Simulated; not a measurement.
# In3O: one candidate structure, part 3 of 4

Where does In3O go from the start given, Ni3Sn (D0_19) type (P6_3/mmc, No. 194)?

DFT PBE, scalar-relativistic, plane waves, PAW.

### 4 The relaxation

The input, input.yaml:

```yaml
crystal:
  lattice:
    - [6.2752477327, 0.0, 0.0]
    - [-3.1376238664, 5.4345239516, 0.0]
    - [0.0, 0.0, 5.0878035104]
  atoms:
    - { symbol: In, position: [0.8264367744, 0.6528735488, 0.25] }
    - { symbol: In, position: [0.1735632256, 0.8264367744, 0.75] }
    - { symbol: In, position: [0.3471264512, 0.1735632256, 0.25] }
    - { symbol: In, position: [0.1735632256, 0.3471264512, 0.75] }
    - { symbol: In, position: [0.8264367744, 0.1735632256, 0.25] }
    - { symbol: In, position: [0.6528735488, 0.8264367744, 0.75] }
    - { symbol: O, position: [0.3333333333, 0.6666666667, 0.25] }
    - { symbol: O, position: [0.6666666667, 0.3333333333, 0.75] }
basis:
  ecutwfc: 420
kpoints:
  mp_grid: { grid: [6, 6, 8] }
hamiltonian:
  xc: pbe
scf:
  occupations: { method: gaussian, width: 0.1 }
output:
  forces: true
  stress: true
  eigenvalues: true
relax:
  adjacent_minimum: "off"
  f_tol: 0.01
  max_steps: 80
  cell: { stress_tol: 0.05 }
```

Command:

```console
$ dft run input.yaml --threads 1 --pin off --max-ram 2560MiB --backend cpu --events-out ev --progress --plain --runs-dir out
```

The program printed:

```text
Warning: RAYON_NUM_THREADS=1 ignored (pool sized by the plan → 1); use --threads N
Engine: dft, aarch64-unknown-linux-gnu
Pseudopotentials: kind: paw
Pseudopotential: In, paw, valence charge 13, recommended cutoff 420 eV (normal), In.paw
Pseudopotential: O, paw, valence charge 6, recommended cutoff 420 eV (normal), O.paw
Functional definition: PBE
  parameter kappa = 0.804
  parameter beta = 0.06672455060314922
  exchange = pbe_x(kappa = kappa, mu = beta*pi^2/3)
  correlation = pbe_c(beta = beta)
Crystal: 8 atoms, lattice volume = 173.509 Å³
Basis set: ecut = 420 eV, 3413 PW (Γ), exchange–correlation on 90×90×72 points (8 copies of the dense FFT grid, shifted against one another)
Bands: 54, of which v1, the nominal top of the filled ones, is band 45 counted from 1 (44 counted from 0)
Symmetry: 24 space group operations
Space group: P63/mmc (ITA 194), of the structure as read, at distance tolerance 5.6e-5 Å
k-points: 35 of 288
Non-local potential: In, projectors of the file, l = 0: 2, l = 1: 2, l = 2: 2, l = 3: 2
Non-local potential: O, projectors of the file, l = 0: 2, l = 1: 2, l = 2: 1
PAW form: soft (Blöchl's): semilocal exchange-correlation on the pseudo side does not see the compensation charge
PAW one-centre angular grid: In, 590 points (default); XC on 64 Gauss nodes
PAW one-centre angular grid: O, 110 points (default); XC on 64 Gauss nodes
Initial density: superposition of atomic densities (neutral atoms: chi_scale 0, normalization atom), corrected by the library's trained network
Initial wavefunctions: pseudopotential atomic-orbital guess
Functional: x = pbe(κ = 0.804, μ = 0.2195149727645171), c = pbe(β = 0.06672455060314922)
SCF iter   1: F=—  HF=-34716.650819 eV  |F-HF|=—  |Δ(HF+E_count)|=         —  Δρ=2.15e-3  dr2=3.19e-3  ethr=1.77e-3  ⟨swp⟩=7.2  Hψ=6979  notcnv=0
preconditioner: auto → Kerker (q_TF=auto, 2.446 Å⁻¹)  [metal: Δε(μ)=0.041 eV  Ē_g=13.924 eV  σ=0.100 eV  W_gap=0.22  n_scr=44 (ndim 8)  ℏωp=26.7 eV  f_vac=0.000  D(μ)=3.76/eV (n_scr^D=20)]
SCF iter   2: F=—  HF=-34716.652403 eV  |F-HF|=—  |Δ(HF+E_count)|=   1.58e-3  Δρ=1.08e-3  dr2=9.92e-4  ethr=3.54e-6  ⟨swp⟩=2.7  Hψ=3868  notcnv=0
SCF iter   3: F=—  HF=-34716.652866 eV  |F-HF|=—  |Δ(HF+E_count)|=   4.63e-4  Δρ=1.88e-4  dr2=8.53e-5  ethr=1.10e-6  ⟨swp⟩=2.0  Hψ=3377  notcnv=0
SCF iter   4: F=—  HF=-34716.652815 eV  |F-HF|=—  |Δ(HF+E_count)|=   5.12e-5  Δρ=6.28e-5  dr2=1.13e-5  ethr=9.48e-8  ⟨swp⟩=2.4  Hψ=2604  notcnv=0
SCF iter   5: F=—  HF=-34716.652814 eV  |F-HF|=—  |Δ(HF+E_count)|=   2.20e-7  Δρ=1.54e-5  dr2=3.90e-7  ethr=1.26e-8  ⟨swp⟩=2.1  Hψ=2195  notcnv=0
SCF iter   6: F=-34716.652815 eV  HF=-34716.652815 eV  |F-HF|=3.41e-9  |Δ(HF+E_count)|=   1.88e-7  Δρ=4.34e-6  dr2=3.04e-8  ethr=1.11e-10  ⟨swp⟩=8.4  Hψ=7792  notcnv=0
SCF 1 converged in 6 iterations: F = -34716.652815 eV  dr2 = 3.04e-8
relax step   1: F+E_penalty+E_count = -34716.65281464 eV  Δ(F+E_penalty+E_count) = +0.000e0 eV  max|allowed force component| = 1.424e-1 eV/Å  Δτ_max = 0.0000 Å  P = +0.156 GPa  Ω = 173.509 Å³  (6 SCF iters, dr2 threshold 1.00e-7 eV, accepted)
[... from here on, the SCF cycles and remarks between the steps are left out ...]
relax step   2: F+E_penalty+E_count = -34716.68620913 eV  Δ(F+E_penalty+E_count) = -3.339e-2 eV  max|allowed force component| = 1.459e-1 eV/Å  Δτ_max = 0.0364 Å  P = +0.046 GPa  Ω = 174.617 Å³  energy of the carried Pulay correction = -1.226e-3 eV  (6 SCF iters, dr2 threshold 8.00e-7 eV, accepted)
relax step   3: F+E_penalty+E_count = -34716.74041241 eV  Δ(F+E_penalty+E_count) = -5.420e-2 eV  max|allowed force component| = 1.671e-1 eV/Å  Δτ_max = 0.0230 Å  P = +0.169 GPa  Ω = 174.933 Å³  energy of the carried Pulay correction = -1.573e-3 eV  (6 SCF iters, dr2 threshold 8.00e-7 eV, accepted)
relax step   4: F+E_penalty+E_count = -34716.87779383 eV  Δ(F+E_penalty+E_count) = -1.374e-1 eV  max|allowed force component| = 7.146e-2 eV/Å  Δτ_max = 0.0211 Å  P = +0.370 GPa  Ω = 175.395 Å³  energy of the carried Pulay correction = -2.081e-3 eV  (6 SCF iters, dr2 threshold 8.00e-7 eV, accepted)
relax step   5: F+E_penalty+E_count = -34717.15512892 eV  Δ(F+E_penalty+E_count) = -2.773e-1 eV  max|allowed force component| = 1.217e-1 eV/Å  Δτ_max = 0.0352 Å  P = +0.585 GPa  Ω = 175.399 Å³  energy of the carried Pulay correction = -2.086e-3 eV  (7 SCF iters, dr2 threshold 8.00e-7 eV, accepted)
relax step   6: F+E_penalty+E_count = -34717.50374658 eV  Δ(F+E_penalty+E_count) = -3.486e-1 eV  max|allowed force component| = 1.386e-1 eV/Å  Δτ_max = 0.0364 Å  P = +0.930 GPa  Ω = 174.481 Å³  energy of the carried Pulay correction = -1.076e-3 eV  (7 SCF iters, dr2 threshold 8.00e-7 eV, accepted)
relax step   7: F+E_penalty+E_count = -34717.96851498 eV  Δ(F+E_penalty+E_count) = -4.648e-1 eV  max|allowed force component| = 2.166e-1 eV/Å  Δτ_max = 0.0384 Å  P = +0.788 GPa  Ω = 173.041 Å³  energy of the carried Pulay correction = +5.200e-4 eV  (8 SCF iters, dr2 threshold 8.00e-7 eV, accepted)
relax step   8: F+E_penalty+E_count = -34718.51587350 eV  Δ(F+E_penalty+E_count) = -5.474e-1 eV  max|allowed force component| = 7.632e-2 eV/Å  Δτ_max = 0.0393 Å  P = +1.353 GPa  Ω = 169.605 Å³  energy of the carried Pulay correction = +4.382e-3 eV  (7 SCF iters, dr2 threshold 8.00e-7 eV, accepted)
relax step   9: F+E_penalty+E_count = -34718.72774096 eV  Δ(F+E_penalty+E_count) = -2.119e-1 eV  max|allowed force component| = 1.607e-1 eV/Å  Δτ_max = 0.0094 Å  P = +1.254 GPa  Ω = 166.749 Å³  energy of the carried Pulay correction = +7.652e-3 eV  (6 SCF iters, dr2 threshold 8.00e-7 eV, accepted)
relax step  10: F+E_penalty+E_count = -34718.71727738 eV  Δ(F+E_penalty+E_count) = +1.046e-2 eV  max|allowed force component| = 1.869e-1 eV/Å  Δτ_max = 0.0204 Å  P = -1.809 GPa  Ω = 172.363 Å³  energy of the carried Pulay correction = +1.276e-3 eV  (6 SCF iters, dr2 threshold 8.00e-7 eV, rejected (line search))
relax step  11: F+E_penalty+E_count = -34718.74435626 eV  Δ(F+E_penalty+E_count) = -1.662e-2 eV  max|allowed force component| = 4.036e-2 eV/Å  Δτ_max = 0.0060 Å  P = +0.125 GPa  Ω = 169.013 Å³  energy of the carried Pulay correction = +5.055e-3 eV  (8 SCF iters, accepted)
relax step  12: F+E_penalty+E_count = -34718.74554325 eV  Δ(F+E_penalty+E_count) = -1.187e-3 eV  max|allowed force component| = 2.289e-3 eV/Å  Δτ_max = 0.0038 Å  P = +0.047 GPa  Ω = 169.265 Å³  energy of the carried Pulay correction = +4.769e-3 eV  (4 SCF iters, dr2 threshold 5.28e-7 eV, accepted)
relax step  13: F+E_penalty+E_count = -34718.74558570 eV  Δ(F+E_penalty+E_count) = -4.244e-5 eV  max|allowed force component| = 7.474e-5 eV/Å  Δτ_max = 0.0005 Å  P = -0.008 GPa  Ω = 169.324 Å³  energy of the carried Pulay correction = +4.701e-3 eV  (5 SCF iters, dr2 threshold 2.81e-8 eV, accepted)
relax step  14: F+E_penalty+E_count = -34719.30504261 eV  Δ(F+E_penalty+E_count) = -5.595e-1 eV  max|allowed force component| = 1.141e-2 eV/Å  Δτ_max = 0.0000 Å  P = +3.842 GPa  Ω = 169.324 Å³  stress off target by 5.73e0 GPa  SCF on the basis re-selected at this cell (its energy is not comparable with the rows above)  (8 SCF iters)
relax step  15: F+E_penalty+E_count = -34719.55694833 eV  Δ(F+E_penalty+E_count) = -2.519e-1 eV  max|allowed force component| = 1.767e-2 eV/Å  Δτ_max = 0.0143 Å  P = +2.072 GPa  Ω = 175.789 Å³  energy of the carried Pulay correction = -7.482e-3 eV  (6 SCF iters, dr2 threshold 8.00e-7 eV, accepted)
relax step  16: F+E_penalty+E_count = -34719.71094007 eV  Δ(F+E_penalty+E_count) = -1.540e-1 eV  max|allowed force component| = 3.659e-2 eV/Å  Δτ_max = 0.0237 Å  P = +0.421 GPa  Ω = 183.861 Å³  energy of the carried Pulay correction = -1.660e-2 eV  (6 SCF iters, dr2 threshold 8.00e-7 eV, accepted)
relax step  17: F+E_penalty+E_count = -34719.71499782 eV  Δ(F+E_penalty+E_count) = -4.058e-3 eV  max|allowed force component| = 9.373e-3 eV/Å  Δτ_max = 0.0005 Å  P = +0.227 GPa  Ω = 185.409 Å³  energy of the carried Pulay correction = -1.845e-2 eV  (5 SCF iters, dr2 threshold 8.00e-7 eV, accepted)
relax step  18: F+E_penalty+E_count = -34719.71728280 eV  Δ(F+E_penalty+E_count) = -2.285e-3 eV  max|allowed force component| = 3.003e-3 eV/Å  Δτ_max = 0.0005 Å  P = +0.147 GPa  Ω = 185.596 Å³  energy of the carried Pulay correction = -1.853e-2 eV  (5 SCF iters, dr2 threshold 8.00e-7 eV, accepted)
relax step  19: F+E_penalty+E_count = -34719.71699670 eV  Δ(F+E_penalty+E_count) = +2.861e-4 eV  max|allowed force component| = 4.179e-3 eV/Å  Δτ_max = 0.0017 Å  P = +0.040 GPa  Ω = 186.401 Å³  energy of the carried Pulay correction = -1.933e-2 eV  (6 SCF iters, dr2 threshold 7.16e-8 eV, accepted)
relax step  20: F+E_penalty+E_count = -34719.76534997 eV  Δ(F+E_penalty+E_count) = -4.835e-2 eV  max|allowed force component| = 5.972e-3 eV/Å  Δτ_max = 0.0000 Å  P = +0.356 GPa  Ω = 186.401 Å³  stress off target by 4.89e-1 GPa  SCF on the basis re-selected at this cell (its energy is not comparable with the rows above)  (8 SCF iters)
relax step  21: F+E_penalty+E_count = -34719.76857733 eV  Δ(F+E_penalty+E_count) = -3.227e-3 eV  max|allowed force component| = 2.106e-3 eV/Å  Δτ_max = 0.0098 Å  P = +0.095 GPa  Ω = 190.073 Å³  energy of the carried Pulay correction = -3.998e-3 eV  (6 SCF iters, dr2 threshold 5.99e-7 eV, accepted)
relax step  22: F+E_penalty+E_count = -34719.76771251 eV  Δ(F+E_penalty+E_count) = +8.648e-4 eV  max|allowed force component| = 2.828e-3 eV/Å  Δτ_max = 0.0039 Å  P = +0.013 GPa  Ω = 191.499 Å³  energy of the carried Pulay correction = -5.695e-3 eV  (6 SCF iters, dr2 threshold 4.51e-8 eV, accepted)
relax step  23: F+E_penalty+E_count = -34719.76706716 eV  Δ(F+E_penalty+E_count) = +6.453e-4 eV  max|allowed force component| = 1.329e-3 eV/Å  Δτ_max = 0.0024 Å  P = +0.009 GPa  Ω = 192.142 Å³  energy of the carried Pulay correction = -6.494e-3 eV  (8 SCF iters, accepted)
relax step  24: F+E_penalty+E_count = -34719.77381988 eV  Δ(F+E_penalty+E_count) = -6.753e-3 eV  max|allowed force component| = 1.219e-3 eV/Å  Δτ_max = 0.0000 Å  P = +0.013 GPa  Ω = 192.142 Å³  stress off target by 3.18e-2 GPa  SCF on the basis re-selected at this cell (its energy is not comparable with the rows above)  (7 SCF iters)
basis re-selected at this cell: Δ(F+E_penalty+E_count) = -6.753e-3 eV, ΔP = +0.004 GPa vs the last step (what re-selecting the basis moved, of the pressure what is left beyond the Pulay correction that the steps carried, after the strain that the cell walked since its last selection, with what the two solves' SCF thresholds leave and, on support functions, any second-order correction that the steps lacked; it is no measure of the basis error at this ecutwfc). This SCF's stress stands 3.18e-2 GPa from its target on what of the cell is left free (relax.cell.stress_tol is 5.00e-2 GPa) and its largest allowed force component is 1.22e-3 eV/Å (relax.f_tol is 1.00e-2 eV/Å): within both
SCF converged after 7 iterations
Free energy (F): -34719.773820 eV
Harris-Foulkes:  -34719.773820 eV  (|F-HF|=2.18e-11)
Internal energy: -34719.751413 eV  (E = F + TS)
E sigma→0 (E₀):  -34719.762616 eV
Entropy (-TS):   -0.022407 eV (-2.801 meV/atom)
Fermi energy:    8.432443 eV
--- Per-component energies (eV) ---
  E_band       = -274.597961
  E_kinetic    = 1790.826533
  E_local      = -8305.870675  (includes V_loc(G=0)·N_el)
  E_nonlocal   = 2294.839860
  E_hartree    = 3297.027273
  E_xc         = -1441.065767
  E_vxc        = -784.621372  (∫ρ·V_xc dr)
  E_paw        = -25227.948019  (= ΣΔE_a)
  E_vpaw       = -1863.831510  (= ΣTr[D̂ρ^β])
  E_aug_tail   = 0.004783  (compensation charges beyond the density's cutoff)
  E_ewald      = -7127.565401
  E_smearing   = -0.022407  (= −TS)
  E_closure    = -0.000000  (closes the sum)
  Σ components = -34719.773820   (vs F -34719.773820, Δ=0.00e0)
--- Forces (eV/Å), atoms counted from 1 ---
  atom   1  In    -0.00000000     0.00121903     0.00000000
  atom   2  In    -0.00105571     0.00060952     0.00000000
  atom   3  In    -0.00105571    -0.00060952     0.00000000
  atom   4  In     0.00000000    -0.00121903     0.00000000
  atom   5  In     0.00105571    -0.00060952     0.00000000
  atom   6  In     0.00105571     0.00060952     0.00000000
  atom   7  O      0.00000000    -0.00000000     0.00000000
  atom   8  O     -0.00000000     0.00000000     0.00000000
  max |Σ_I F_I| component: 2.42e-18 eV/Å
--- Stress (GPa, compression-positive) ---
        0.031756      -0.000000       0.000000
        0.000000       0.031756       0.000000
        0.000000       0.000000      -0.024315
  P = ⅓ Tr σ = 0.0131 GPa (0.131 kbar)
--- Band table (eV; the first three rows and the last of 35) ---
  k-point 0: bands = ["-9.7557", "-9.7433", "-6.2926", "-6.2424", "-6.2424", "-6.1986", "-6.1534", "-6.1534", "-6.1055", "-6.1055", "-6.0332", "-6.0198", "-6.0198", "-6.0155", "-6.0080", "-6.0078", "-5.9866", "-5.9866", "-5.9854", "-5.9854", "-5.9410", "-5.9410", "-5.9127", "-5.8854", "-5.8854", "-5.8290", "-5.8290", "-5.8008", "-5.8008", "-5.7997", "-5.7721", "-5.7620", "0.8907", "1.8184", "1.8184", "2.0033", "2.0033", "5.1254", "5.1254", "5.4020", "5.5261", "5.5751", "6.7360", "6.7360", "7.2987", "8.6426", "9.8090", "9.8090", "12.6155", "12.6155", "13.3963", "13.7519", "13.7519", "14.1632"]
[... 3 lines left out ...]
--- Relaxed structure (21 steps of the walk, 20 accepted, 3 SCFs on fresh bases) ---
  F+E_penalty+E_count = -34719.77381988 eV   max|allowed force component| = 1.219e-3 eV/Å   (the final SCF, on the basis selected at the relaxed cell)
  cell:  # Å, volume = 192.1422 Å³
    - [8.277407342957304, 3.807816892137579e-11, 0.0]
    - [-4.138703671511628, 7.1684450364538375, 0.0]
    - [0.0, 0.0, 3.2381993617140514]
  atoms:
    - { symbol: In, position: [0.800053168143749, 0.6001063362874984, 0.24999999999999997] }
    - { symbol: In, position: [0.19994683185625053, 0.800053168143749, 0.7499999999999998] }
    - { symbol: In, position: [0.39989366371250146, 0.1999468318562507, 0.24999999999999997] }
    - { symbol: In, position: [0.19994683185625065, 0.3998936637125013, 0.7499999999999998] }
    - { symbol: In, position: [0.800053168143749, 0.19994683185625067, 0.24999999999999997] }
    - { symbol: In, position: [0.6001063362874984, 0.800053168143749, 0.7499999999999998] }
    - { symbol: O, position: [0.33333333333333326, 0.6666666666666666, 0.24999999999999997] }
    - { symbol: O, position: [0.6666666666666667, 0.33333333333333337, 0.7499999999999998] }
```

Wall time 7 min (1 thread of Arm Neoverse V2, shared host); peak memory 0.6 GiB.

Relaxation path:

| step | energy from step 1 (eV/cell) | largest force component (eV/Å) | pressure (GPa) | volume (Å³) |
| --- | --- | --- | --- | --- |
| 1 | 0.0000 | 0.1424 | 0.16 | 173.51 |
| 2 | -0.0334 | 0.1459 | 0.05 | 174.62 |
| 3 | -0.0876 | 0.1671 | 0.17 | 174.93 |
| 4 | -0.2250 | 0.0715 | 0.37 | 175.39 |
| 5 | -0.5023 | 0.1217 | 0.58 | 175.40 |
| 6 | -0.8509 | 0.1386 | 0.93 | 174.48 |
| 7 | -1.3157 | 0.2166 | 0.79 | 173.04 |
| 8 | -1.8631 | 0.0763 | 1.35 | 169.61 |
| 9 | -2.0749 | 0.1607 | 1.25 | 166.75 |
| 10 | -2.0645 | 0.1869 | -1.81 | 172.36 |
| 11 | -2.0915 | 0.0404 | 0.13 | 169.01 |
| 12 | -2.0927 | 0.0023 | 0.05 | 169.26 |
| 13 | -2.0928 | 0.0001 | -0.01 | 169.32 |
| 14 | -2.6522 | 0.0114 | 3.84 | 169.32 |
| 15 | -2.9041 | 0.0177 | 2.07 | 175.79 |
| 16 | -3.0581 | 0.0366 | 0.42 | 183.86 |
| 17 | -3.0622 | 0.0094 | 0.23 | 185.41 |
| 18 | -3.0645 | 0.0030 | 0.15 | 185.60 |
| 19 | -3.0642 | 0.0042 | 0.04 | 186.40 |
| 20 | -3.1125 | 0.0060 | 0.36 | 186.40 |
| 21 | -3.1158 | 0.0021 | 0.10 | 190.07 |
| 22 | -3.1149 | 0.0028 | 0.01 | 191.50 |
| 23 | -3.1143 | 0.0013 | 0.01 | 192.14 |
| 24 | -3.1210 | 0.0012 | 0.01 | 192.14 |

Step 1 is the start. Steps 14, 20, 24 each repeat the geometry before them on a plane-wave basis chosen anew, so the energy can jump there without any move. Step 10 was tried and not accepted.

|  | before | after | change |
| --- | --- | --- | --- |
| a (Å) | 6.275 | 8.277 | +31.9 % |
| b (Å) | 6.275 | 8.277 | +31.9 % |
| c (Å) | 5.088 | 3.238 | -36.4 % |
| volume (Å³/atom) | 21.69 | 24.02 | +10.7 % |
| shortest distance (Å) | 3.008 | 2.506 | -16.7 % |
| space group (0.01 Å) | P6_3/mmc | P6_3/mmc | same |

Forces and stress were held to the start's 24 operations: a distortion of lower symmetry was not tested.

(Continued in part 4 of 4.)
